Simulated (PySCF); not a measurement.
**C6H8O: runs on many settings**

Aim: see how C6H8O (`C#CC(=C)OCC`) answers to the choice of functional, basis, grid and SCF options.

Computed with PySCF 2.14.0, with density-fitted response routines of our own, on a single molecule, in the gas phase or a continuum. Atoms count from 0, in the outputs and in this text.

### 1 The starting structure

15 atoms, charge 0, multiplicity 1; geometry from: GFN2-xTB.

Bonds of the start (Å): C0–C1 1.20, C1–C2 1.42, C2–C3 1.33, C2–O4 1.36, O4–C5 1.41, C5–C6 1.52, C0–H7 1.05, C3–H8 1.07, C3–H9 1.07, C5–H10 1.10, C5–H11 1.10, C6–H12 1.09, C6–H13 1.09, C6–H14 1.09.

### 2 NMR shieldings: PBE0/pcSseg-1

Job settings and geometry (Å):

```
{"job": {"kind": "nmr", "xc": "PBE0", "basis": "pcSseg-1", "pop": true, "scf": {"aux": "def2-universal-jfit", "max_cycle": 52}}, "charge": 0, "multiplicity": 1}
C     -2.403453     2.459530    -0.434433
C     -1.817035     1.434664    -0.223158
C     -1.104065     0.226143     0.023360
C     -1.758870    -0.895237     0.332572
O      0.240617     0.392355    -0.099039
C      1.064341    -0.731594     0.121107
C      2.508218    -0.297703    -0.071075
H     -2.933777     3.346464    -0.615863
H     -1.267099    -1.830245     0.526374
H     -2.830832    -0.885185     0.395864
H      0.912456    -1.113151     1.140941
H      0.807284    -1.529630    -0.590115
H      3.172423    -1.141699     0.091222
H      2.754853     0.492608     0.632467
H      2.650526     0.080667    -1.079481
```

Level: GIAO PBE0/pcSseg-1 NMR shielding, non-relativistic, gas phase.

Run with:

```sh
> OMP_NUM_THREADS=1 python probes_run.py task.json out
```

This one command runs all jobs of the session in turn.

Output:

```text
final grid: 121432 points
cycle   1  E = -308.0960465647  dE =  9.696e-01  |g| = 5.905e-01  |ddm| = 3.547e+00
cycle   2  E = -308.0667885214  dE =  2.926e-02  |g| = 7.326e-01  |ddm| = 1.189e+00
cycle   3  E = -308.1660706683  dE = -9.928e-02  |g| = 1.244e-01  |ddm| = 6.702e-01
cycle   4  E = -308.1687459750  dE = -2.675e-03  |g| = 4.125e-02  |ddm| = 1.131e-01
cycle   5  E = -308.1690737773  dE = -3.278e-04  |g| = 1.728e-02  |ddm| = 4.344e-02
cycle   6  E = -308.1691514641  dE = -7.769e-05  |g| = 3.587e-03  |ddm| = 1.737e-02
cycle   7  E = -308.1691535600  dE = -2.096e-06  |g| = 2.250e-03  |ddm| = 3.814e-03
cycle   8  E = -308.1691547915  dE = -1.232e-06  |g| = 4.413e-04  |ddm| = 1.943e-03
cycle   9  E = -308.1691548370  dE = -4.552e-08  |g| = 6.058e-05  |ddm| = 3.496e-04
cycle  10  E = -308.1691548380  dE = -9.227e-10  |g| = 1.285e-05  |ddm| = 8.758e-05
converged SCF energy = -308.1691548380

GIAO shielding tensors (ppm)
atom      isotropic    diamagn.    paramagn.     s11        s22        s33       span
  0 C      103.626     258.576    -154.950     40.647     48.848    221.384    180.737
  1 C      101.922     249.904    -147.982     -0.297      7.570    298.493    298.791
  2 C       34.536     251.944    -217.408    -70.715     69.098    105.226    175.941
  3 C       88.838     255.905    -167.066     -7.852    105.065    169.302    177.154
  4 O      186.667     404.385    -217.718     76.346    230.219    253.436    177.090
  5 C      121.513     246.975    -125.461     98.993    103.625    161.922     62.929
  6 C      169.747     245.835     -76.088    155.045    168.551    185.645     30.601
  7 H       29.339      33.729      -4.390     25.015     25.249     37.754     12.739
  8 H       27.299      32.060      -4.761     24.589     25.081     32.226      7.638
  9 H       26.824      29.357      -2.533     25.006     25.252     30.214      5.208
 10 H       28.035      31.629      -3.594     23.726     28.332     32.047      8.321
 11 H       28.033      31.658      -3.624     23.722     28.332     32.046      8.323
 12 H       30.621      27.386       3.235     26.476     27.903     37.482     11.006
 13 H       30.124      29.126       0.998     26.255     28.302     35.814      9.559
 14 H       30.125      29.147       0.978     26.257     28.303     35.814      9.558
```

It took 11 s on 1 thread of Intel Xeon 6975P-C, shared host; peak memory 0.72 GiB.

The run ended normally, but its values are not to be used for the molecule: the fitting basis def2-universal-jfit is not made for Coulomb and exchange fitting here.

### 3 Shielding tensors: HCTH407/pcSseg-1

Same as in step 2 but for these lines:

```diff
@@ -1,2 +1,2 @@
-{"job": {"kind": "nmr", "xc": "PBE0", "basis": "pcSseg-1", "pop": true, "scf": {"aux": "def2-universal-jfit", "max_cycle": 52}}, "charge": 0, "multiplicity": 1}
+{"job": {"kind": "nmr", "xc": "HCTH407", "basis": "pcSseg-1", "pop": true, "scf": {"conv": 1e-11}, "grid": 4}, "charge": 0, "multiplicity": 1}
 C     -2.403453     2.459530    -0.434433
```

Method: GIAO HCTH407/pcSseg-1 NMR shielding, non-relativistic, gas phase.

Output:

```text
final grid: 325576 points
cycle   1  E = -308.3783693399  dE =  7.826e-01  |g| = 7.538e-01  |ddm| = 3.636e+00
cycle   2  E = -308.1824227281  dE =  1.959e-01  |g| = 1.235e+00  |ddm| = 2.027e+00
cycle   3  E = -308.4869031966  dE = -3.045e-01  |g| = 3.065e-01  |ddm| = 1.456e+00
cycle   4  E = -308.5056188863  dE = -1.872e-02  |g| = 9.316e-02  |ddm| = 3.068e-01
cycle   5  E = -308.5071747420  dE = -1.556e-03  |g| = 4.831e-02  |ddm| = 1.118e-01
cycle   6  E = -308.5078328205  dE = -6.581e-04  |g| = 1.021e-02  |ddm| = 5.565e-02
cycle   7  E = -308.5078445520  dE = -1.173e-05  |g| = 7.491e-03  |ddm| = 1.108e-02
cycle   8  E = -308.5078586774  dE = -1.413e-05  |g| = 2.102e-03  |ddm| = 6.755e-03
cycle   9  E = -308.5078598539  dE = -1.177e-06  |g| = 2.587e-04  |ddm| = 1.922e-03
cycle  10  E = -308.5078598697  dE = -1.575e-08  |g| = 7.168e-05  |ddm| = 3.593e-04
cycle  11  E = -308.5078598706  dE = -9.476e-10  |g| = 4.286e-05  |ddm| = 1.172e-04
cycle  12  E = -308.5078598711  dE = -4.120e-10  |g| = 8.297e-06  |ddm| = 3.605e-05
cycle  13  E = -308.5078598711  dE = -1.398e-11  |g| = 3.037e-06  |ddm| = 1.247e-05
cycle  14  E = -308.5078598711  dE = -2.274e-12  |g| = 6.118e-07  |ddm| = 3.213e-06
converged SCF energy = -308.5078598711

GIAO shielding tensors (ppm)
atom      isotropic    diamagn.    paramagn.     s11        s22        s33       span
  0 C      107.599     258.005    -150.406     47.115     55.640    220.042    172.927
  1 C      101.462     249.295    -147.833      3.459     10.593    290.334    286.875
  2 C       37.862     252.223    -214.361    -55.654     68.300    100.939    156.593
  3 C       91.680     255.290    -163.610      2.578    105.691    166.771    164.193
  4 O      170.325     403.994    -233.668     62.825    208.648    239.503    176.678
  5 C      116.473     246.155    -129.683     94.134     99.246    156.038     61.904
  6 C      166.236     245.884     -79.648    151.852    163.781    183.076     31.224
  7 H       29.478      34.363      -4.885     25.335     25.536     37.563     12.228
  8 H       27.378      32.460      -5.082     24.727     25.288     32.118      7.391
  9 H       26.908      29.542      -2.635     25.240     25.387     30.096      4.856
 10 H       27.867      31.614      -3.747     23.778     28.168     31.656      7.878
 11 H       27.866      31.648      -3.782     23.774     28.168     31.655      7.881
 12 H       30.536      27.333       3.203     26.658     28.053     36.899     10.241
 13 H       30.124      29.413       0.711     26.551     28.382     35.440      8.889
 14 H       30.125      29.438       0.687     26.552     28.383     35.440      8.888
```

It took 37 s on 1 thread of Intel Xeon 6975P-C, shared host; peak memory 0.6 GiB.

Shifts follow as δ = σ(reference) − σ, with reference shieldings (ppm) from runs at the same level and on the same kind of geometry: 1H TMS 31.67, 13C TMS 183.6, 17O H2O 334.2. The references are single molecules in the gas phase, so shifts against H2O, NH3, PH3, H3PO4 or CFCl3 are not on the usual liquid scales and can be off by tens of ppm. Atoms listed in one row are averaged.

```tsv
atoms	environment	σ (ppm)	δ (ppm)
C2	alkene carbon bearing oxygen	37.9	145.8
C3	β carbon of an enol-ether or enamine type C=C	91.7	92.0
C1	alkyne carbon	101.5	82.2
C0	terminal alkyne carbon	107.6	76.0
C5	sp3 CH2 bonded to O	116.5	67.2
C6	methyl carbon	166.2	17.4
H9	hydrogen on a β carbon of an enol-ether or enamine type C=C	26.91	4.76
H8	hydrogen on a β carbon of an enol-ether or enamine type C=C	27.38	4.29
H10, H11	hydrogen on an sp3 CH2 bonded to O	27.87	3.80
H7	hydrogen on a terminal alkyne carbon	29.48	2.19
H12, H13, H14	hydrogen on a methyl carbon	30.26	1.41
O4	ether oxygen	170.3	163.8
```

Charges from the same density, by scheme (e):

```tsv
atoms	Mulliken	IAO	Hirshfeld	ESP fit
C0	-0.31	-0.22	-0.09	-0.31
C1	0.40	-0.02	-0.04	-0.12
C2	-0.02	0.18	0.07	0.45
C3	-0.11	-0.40	-0.13	-0.64
O4	-0.43	-0.31	-0.08	-0.34
C5	0.03	-0.05	0.02	0.40
C6	-0.17	-0.42	-0.10	-0.45
```

Mayer bond orders: C0–C1 2.31, C1–C2 1.05, C2–C3 1.78, C2–O4 1.10, O4–C5 0.90, C5–C6 1.09.

### 4 Indirect couplings: X3LYP/6-31++G** in dimethylsulfoxide

Same as in step 3 but for these lines:

```diff
@@ -1,2 +1,2 @@
-{"job": {"kind": "nmr", "xc": "HCTH407", "basis": "pcSseg-1", "pop": true, "scf": {"conv": 1e-11}, "grid": 4}, "charge": 0, "multiplicity": 1}
+{"job": {"kind": "j", "xc": "X3LYP", "basis": "6-31++G**", "solvent": "dimethylsulfoxide"}, "charge": 0, "multiplicity": 1}
 C     -2.403453     2.459530    -0.434433
```

Level: X3LYP/6-31++G** indirect spin-spin coupling, non-relativistic, IEF-PCM dimethylsulfoxide.

Output:

```text
coarse grid: 12568 points
cycle   1  E = -308.4275535218  dE =  9.372e-01  |g| = 6.049e-01  |ddm| = 3.961e+01
cycle   2  E = -308.3832318284  dE =  4.432e-02  |g| = 7.843e-01  |ddm| = 2.985e+00
cycle   3  E = -308.5059884823  dE = -1.228e-01  |g| = 1.291e-01  |ddm| = 1.498e+00
cycle   4  E = -308.5091827427  dE = -3.194e-03  |g| = 3.901e-02  |ddm| = 2.328e-01
cycle   5  E = -308.5094882330  dE = -3.055e-04  |g| = 1.608e-02  |ddm| = 6.251e-02
cycle   6  E = -308.5095547263  dE = -6.649e-05  |g| = 3.441e-03  |ddm| = 3.456e-02
cycle   7  E = -308.5095569158  dE = -2.190e-06  |g| = 1.850e-03  |ddm| = 9.389e-03
final grid: 121432 points
cycle   8  E = -308.4557808529  dE = -3.120e-05  |g| = 7.370e-03  |ddm| = 2.645e-01
cycle   9  E = -308.4557628868  dE =  1.797e-05  |g| = 1.156e-02  |ddm| = 3.033e-02
cycle  10  E = -308.4557931930  dE = -3.031e-05  |g| = 2.067e-03  |ddm| = 1.805e-02
cycle  11  E = -308.4557943082  dE = -1.115e-06  |g| = 2.618e-04  |ddm| = 4.282e-03
cycle  12  E = -308.4557943197  dE = -1.151e-08  |g| = 1.572e-04  |ddm| = 5.825e-04
cycle  13  E = -308.4557943249  dE = -5.278e-09  |g| = 4.028e-05  |ddm| = 2.529e-04
cycle  14  E = -308.4557943253  dE = -3.960e-10  |g| = 7.554e-06  |ddm| = 1.046e-04
converged SCF energy = -308.4557943253

Indirect spin-spin couplings (Hz)
  i      j    bonds     total        FC       PSO       DSO        SD
  0 C    1 C    1    172.937   168.247     4.590     0.100         -
  0 C    2 C    2      8.043     8.046     0.112    -0.115         -
  0 C    3 C    3      5.248     5.405    -0.070    -0.087         -
  0 C    4 O    3     -2.656    -2.813     0.125     0.032         -
  0 C    5 C    4      0.449     0.461     0.066    -0.078         -
  0 C    7 H    1    248.966   250.168    -1.667     0.465         -
  0 C    8 H    4      0.495     0.623     0.291    -0.419         -
  0 C    9 H    4     -1.034    -0.844    -0.051    -0.139         -
  1 C    2 C    1    108.410   110.202    -2.101     0.308         -
  1 C    3 C    2      1.522     1.389     0.146    -0.013         -
  1 C    4 O    2    -11.349   -11.380     0.055    -0.024         -
  1 C    5 C    3      3.894     3.911     0.062    -0.079         -
  1 C    6 C    4     -0.175    -0.168     0.038    -0.044         -
  1 C    7 H    2     37.235    33.837     4.590    -1.192         -
  1 C    8 H    3      9.634     9.804     0.293    -0.463         -
  1 C    9 H    3      5.448     5.318    -0.009     0.138         -
  1 C   10 H    4     -0.470    -0.410     0.180    -0.241         -
  1 C   11 H    4     -0.469    -0.409     0.181    -0.241         -
  1 C   12 H    5      0.266     0.324     0.178    -0.236         -
  2 C    3 C    1     87.847    94.837    -7.228     0.239         -
  2 C    4 O    1      6.889     3.603     3.455    -0.169         -
  2 C    5 C    2      1.023     1.320    -0.281    -0.017         -
  2 C    6 C    3      5.025     5.070     0.038    -0.082         -
  2 C    7 H    3      5.100     5.293     0.238    -0.430         -
  2 C    8 H    2     -5.621    -4.095    -1.197    -0.329         -
  2 C    9 H    2      2.491     3.914    -1.128    -0.295         -
  2 C   10 H    3      0.729     0.879    -0.183     0.033         -
  2 C   11 H    3      0.724     0.874    -0.183     0.033         -
  2 C   12 H    4      1.349     1.480     0.203    -0.334         -
  2 C   13 H    4     -0.426    -0.322     0.150    -0.254         -
  2 C   14 H    4     -0.427    -0.323     0.150    -0.254         -
  3 C    4 O    2      1.163    -1.034     2.166     0.031         -
  3 C    5 C    3      3.105     3.167    -0.079     0.018         -
  3 C    7 H    4     -2.870    -2.626     0.080    -0.324         -
  3 C    8 H    1    176.012   174.900     0.388     0.724         -
  3 C    9 H    1    180.974   179.890     0.399     0.686         -
  3 C   10 H    4      1.022     1.021    -0.166     0.168         -
  3 C   11 H    4      1.024     1.023    -0.166     0.167         -
  3 C   12 H    5     -0.228    -0.145     0.124    -0.207         -
  4 O    5 C    1     10.133    10.490    -0.211    -0.146         -
  4 O    6 C    2     -8.213    -8.305     0.107    -0.015         -
  4 O    7 H    4      1.175     1.067    -0.035     0.143         -
  4 O    8 H    3     -0.308    -0.668     0.302     0.058         -
  4 O    9 H    3     -1.119    -1.821     0.414     0.289         -
  4 O   10 H    2     -1.522    -1.178    -0.416     0.072         -
  4 O   11 H    2     -1.523    -1.179    -0.416     0.072         -
  4 O   12 H    3    -12.894   -13.005    -0.124     0.235         -
  4 O   13 H    3     -1.764    -1.638    -0.064    -0.062         -
  4 O   14 H    3     -1.761    -1.635    -0.064    -0.062         -
  5 C    6 C    1     51.858    52.148    -0.488     0.199         -
  5 C    7 H    5     -0.186    -0.078     0.156    -0.264         -
  5 C    8 H    4      0.776     0.651    -0.224     0.349         -
  5 C    9 H    4      0.762     0.896     0.215    -0.348         -
  5 C   10 H    1    162.460   161.430     0.027     1.003         -
  5 C   11 H    1    162.468   161.438     0.027     1.003         -
  5 C   12 H    2      1.988     1.926     0.183    -0.121         -
  5 C   13 H    2     -5.204    -5.122     0.044    -0.126         -
  5 C   14 H    2     -5.208    -5.126     0.044    -0.125         -
  6 C    9 H    5     -0.157    -0.065     0.209    -0.301         -
  6 C   10 H    2     -2.255    -2.156     0.089    -0.187         -
  6 C   11 H    2     -2.251    -2.153     0.089    -0.187         -
  6 C   12 H    1    144.403   142.790     1.002     0.611         -
  6 C   13 H    1    145.441   143.844     0.948     0.650         -
  6 C   14 H    1    145.403   143.805     0.948     0.650         -
  7 H    9 H    5      0.229     0.634     0.378    -0.783         -
  7 H   10 H    6     -0.346    -0.009     0.601    -0.937         -
  7 H   11 H    6     -0.345    -0.009     0.601    -0.937         -
  7 H   12 H    7     -0.301    -0.052     0.493    -0.742         -
  7 H   13 H    7     -0.189    -0.012     0.290    -0.467         -
  7 H   14 H    7     -0.189    -0.012     0.290    -0.467         -
  8 H    9 H    2     -6.054    -5.354     2.673    -3.373         -
  8 H   10 H    5      0.199    -0.453    -1.407     2.060         -
  8 H   11 H    5      0.200    -0.453    -1.409     2.062         -
  8 H   12 H    6      0.179     0.259     0.241    -0.322         -
  9 H   10 H    5     -0.635    -0.269     0.703    -1.070         -
  9 H   11 H    5     -0.634    -0.268     0.704    -1.070         -
  9 H   13 H    6     -0.225     0.120     0.723    -1.068         -
  9 H   14 H    6     -0.225     0.120     0.723    -1.068         -
 10 H   11 H    2    -11.028   -10.659     1.525    -1.894         -
 10 H   12 H    3      1.783     1.886     0.322    -0.424         -
 10 H   13 H    3      4.362     4.478     0.294    -0.411         -
 10 H   14 H    3     11.558    12.522     1.886    -2.850         -
 11 H   12 H    3      1.783     1.885     0.321    -0.423         -
 11 H   13 H    3     11.556    12.519     1.886    -2.850         -
 11 H   14 H    3      4.362     4.478     0.294    -0.410         -
 12 H   13 H    2    -14.904   -14.265     2.154    -2.793         -
 12 H   14 H    2    -14.921   -14.283     2.153    -2.791         -
 13 H   14 H    2    -13.709   -13.163     2.071    -2.617         -
```

It took 17 s on 1 thread of Intel Xeon 6975P-C, shared host; peak memory 0.88 GiB.

The basis is not made for couplings: without tight functions at the nuclei these values are rough.

Couplings of 1 Hz or more over one to four bonds, nine at most for each number, with means over like pairs (isotopes 13C, 1H, 17O):

```tsv
pair	bonds	J (Hz)	Fermi contact (Hz)	dihedral (°)
C0–H7	1	249.0	250.2	–
C3–H9	1	181.0	179.9	–
C3–H8	1	176.0	174.9	–
C0–C1	1	172.9	168.2	–
C5–H10	1	162.5	161.4	–
C6–H12	1	145.1	143.5	–
C1–C2	1	108.4	110.2	–
C2–C3	1	87.8	94.8	–
C5–C6	1	51.9	52.1	–
C1–H7	2	37.2	33.8	–
H12–H13	2	-14.5	-13.9	–
C1–O4	2	-11.3	-11.4	–
H10–H11	2	-11.0	-10.7	–
O4–C6	2	-8.2	-8.3	–
C0–C2	2	8.0	8.0	–
H8–H9	2	-6.1	-5.4	–
C2–H8	2	-5.6	-4.1	–
C5–H12	2	-2.8	-2.8	–
C1–H8	3	9.6	9.8	180
H10–H12	3	5.9	6.3	–
O4–H12	3	-5.5	-5.4	–
C1–H9	3	5.4	5.3	0
C0–C3	3	5.2	5.4	–
C2–H7	3	5.1	5.3	–
C2–C6	3	5.0	5.1	-180
C1–C5	3	3.9	3.9	180
C3–C5	3	3.1	3.2	0
C3–H7	4	-2.9	-2.6	–
O4–H7	4	1.2	1.1	–
C0–H9	4	-1.0	-0.8	–
C3–H10	4	1.0	1.0	–
```

Means hide unlike values in this fixed geometry: C5–H12 from -5.2 to 2.0 Hz; H10–H12 from 1.8 to 11.6 Hz; O4–H12 from -12.9 to -1.8 Hz. They hold only if the pairs exchange fast.

The spin-dipole term was not solved, so all couplings lack that part.

The response was solved for the nuclei of C, H alone, so couplings that need other nuclei can be missing.

Quadrupole couplings from the field gradients of the same density:

```tsv
atom	isotope	eQq/h (MHz)	η
O4	17O	-9.944	0.69
```

Joined with the shifts from before (HCTH407/pcSseg-1, unscaled), the couplings predict the line list below for 300 MHz.

1H NMR δ 4.76 (d, J = 6.1 Hz, 1H), 4.29 (d, J = 6.1 Hz, 1H), 3.80 (q, J = 5.9 Hz, 2H), 2.19 (s, 1H), 1.41 (t, J = 5.9 Hz, 3H). The letters are first-order; like nuclei with unlike couplings give more lines.

### 5 Ultraviolet spectrum: LC-wPBE/def2-SVPD

Same as in step 4 but for these lines:

```diff
@@ -1,2 +1,2 @@
-{"job": {"kind": "j", "xc": "X3LYP", "basis": "6-31++G**", "solvent": "dimethylsulfoxide"}, "charge": 0, "multiplicity": 1}
+{"job": {"kind": "uv", "xc": "LC-wPBE", "basis": "def2-SVPD", "nstates": 12, "ntriplets": 0, "tda": true, "grid": 3}, "charge": 0, "multiplicity": 1}
 C     -2.403453     2.459530    -0.434433
```

With the program's defaults for keys left out, this is: TDA LC-wPBE/def2-SVPD, vertical, gas phase, core orbitals frozen in the response.

Output:

```text
coarse grid: 12568 points
cycle   1  E = -308.0162485266  dE =  1.234e+00  |g| = 5.677e-01  |ddm| = 1.072e+01
cycle   2  E = -308.0420485021  dE = -2.580e-02  |g| = 5.213e-01  |ddm| = 1.751e+00
cycle   3  E = -308.0886768663  dE = -4.663e-02  |g| = 7.837e-02  |ddm| = 8.127e-01
cycle   4  E = -308.0898337354  dE = -1.157e-03  |g| = 3.303e-02  |ddm| = 3.628e-01
cycle   5  E = -308.0901020382  dE = -2.683e-04  |g| = 7.340e-03  |ddm| = 1.757e-01
cycle   6  E = -308.0901168157  dE = -1.478e-05  |g| = 1.703e-03  |ddm| = 2.964e-02
cycle   7  E = -308.0901179475  dE = -1.132e-06  |g| = 7.234e-04  |ddm| = 9.323e-03
final grid: 177256 points
cycle   8  E = -308.1541591969  dE = -3.385e-05  |g| = 4.731e-03  |ddm| = 2.020e-01
cycle   9  E = -308.1541602259  dE = -1.029e-06  |g| = 4.536e-03  |ddm| = 3.002e-02
cycle  10  E = -308.1541640672  dE = -3.841e-06  |g| = 6.411e-04  |ddm| = 5.481e-03
cycle  11  E = -308.1541639907  dE =  7.654e-08  |g| = 1.899e-04  |ddm| = 1.871e-03
cycle  12  E = -308.1541640010  dE = -1.031e-08  |g| = 5.966e-05  |ddm| = 1.171e-03
cycle  13  E = -308.1541640018  dE = -8.476e-10  |g| = 2.105e-05  |ddm| = 1.822e-04
converged SCF energy = -308.1541640018

Static polarisability (au): isotropic 75.223, principal 52.919 77.218 95.533

Singlet excitations
state   eV       nm        f      main configurations
  1   6.1631    201.2   0.00006   H-1->L 0.71, H->L+4 0.08
  2   6.2350    198.9   0.24960   H->L 0.69, H-1->L+4 0.09
  3   6.4349    192.7   0.00000   H->L+4 0.33, H-1->L 0.21, H->L+3 0.16
  4   7.2256    171.6   0.18604   H-2->L 0.52, H->L 0.21, H-1->L+4 0.10
  5   7.2492    171.0   0.01736   H->L+1 0.61, H->L+2 0.15
  6   7.8950    157.0   0.02170   H->L+3 0.25, H->L+2 0.19, H-2->L+4 0.15
  7   8.1962    151.3   0.04099   H->L+2 0.30, H-2->L+1 0.09, H->L+4 0.09
  8   8.4755    146.3   0.01295   H->L+4 0.26, H->L+3 0.23, H->L+6 0.22
  9   8.6157    143.9   0.00067   H-3->L 0.76, H-6->L 0.13
 10   8.8383    140.3   0.09925   H-1->L+2 0.59, H-1->L+1 0.26
 11   8.9553    138.4   0.01740   H->L+5 0.36, H->L+6 0.19, H-2->L+4 0.14
 12   9.0262    137.4   0.29827   H->L+7 0.50, H-2->L 0.15
```

Run time: 28 s. Hardware: 1 thread of Intel Xeon 6975P-C, shared host; peak memory 0.99 GiB.

The orbitals next to the gap, with their largest atomic shares:

```tsv
orbital	eV	atoms
HOMO−3	-12.55	O4 44 %, C5 19 %, C6 12 %
HOMO−2	-11.19	O4 27 %, C1 25 %, C0 24 %
HOMO−1	-11.14	C0 43 %, C1 43 %
HOMO	-9.35	C3 33 %, C2 20 %, O4 16 %
LUMO	1.70	C3 24 %, C2 20 %, C0 18 %
LUMO+1	2.39	C5 16 %, C6 15 %, C3 12 %
LUMO+2	2.79	C0 40 %, H7 14 %, C1 9 %
```

With each of the 12 states as a Gaussian band of 0.4 eV half-width at 1/e, the curve within the window shown has maxima at 199 nm (ε 10,000), 172 nm (ε 8,300), 138 nm (ε 16,000) L/(mol cm). Beyond the last state computed it falls off for lack of states. The curve at chosen wavelengths:

nm, ε (L/mol/cm) and a bar:
```
      133       8095 ###############
      137      15779 ##############################
      140      15164 #############################
      144       8521 ################
      147       4826 ########
      151       3062 #####
      154       2628 ####
      158       2442 ###
      161       3077 #####
      165       5337 #########
      169       7770 ##############
      172       8296 ###############
      176       6888 ############
      179       5214 #########
      183       3929 ######
      186       4297 #######
      190       6307 ###########
      194       8757 ################
      197       9916 ##################
      201       9854 ##################
      204       8691 ################
      208       6355 ###########
      211       4551 ########
      215       2591 ####
      218       1567 ##
      222        729
```

Further results of this job:

```tsv
property	computed
dipole moment (D)	1.29
polarisability (Å³)	11.15
HOMO–LUMO gap (eV)	11.05
−ε(HOMO) (eV)	9.35
```

[end of part 1 of 2]
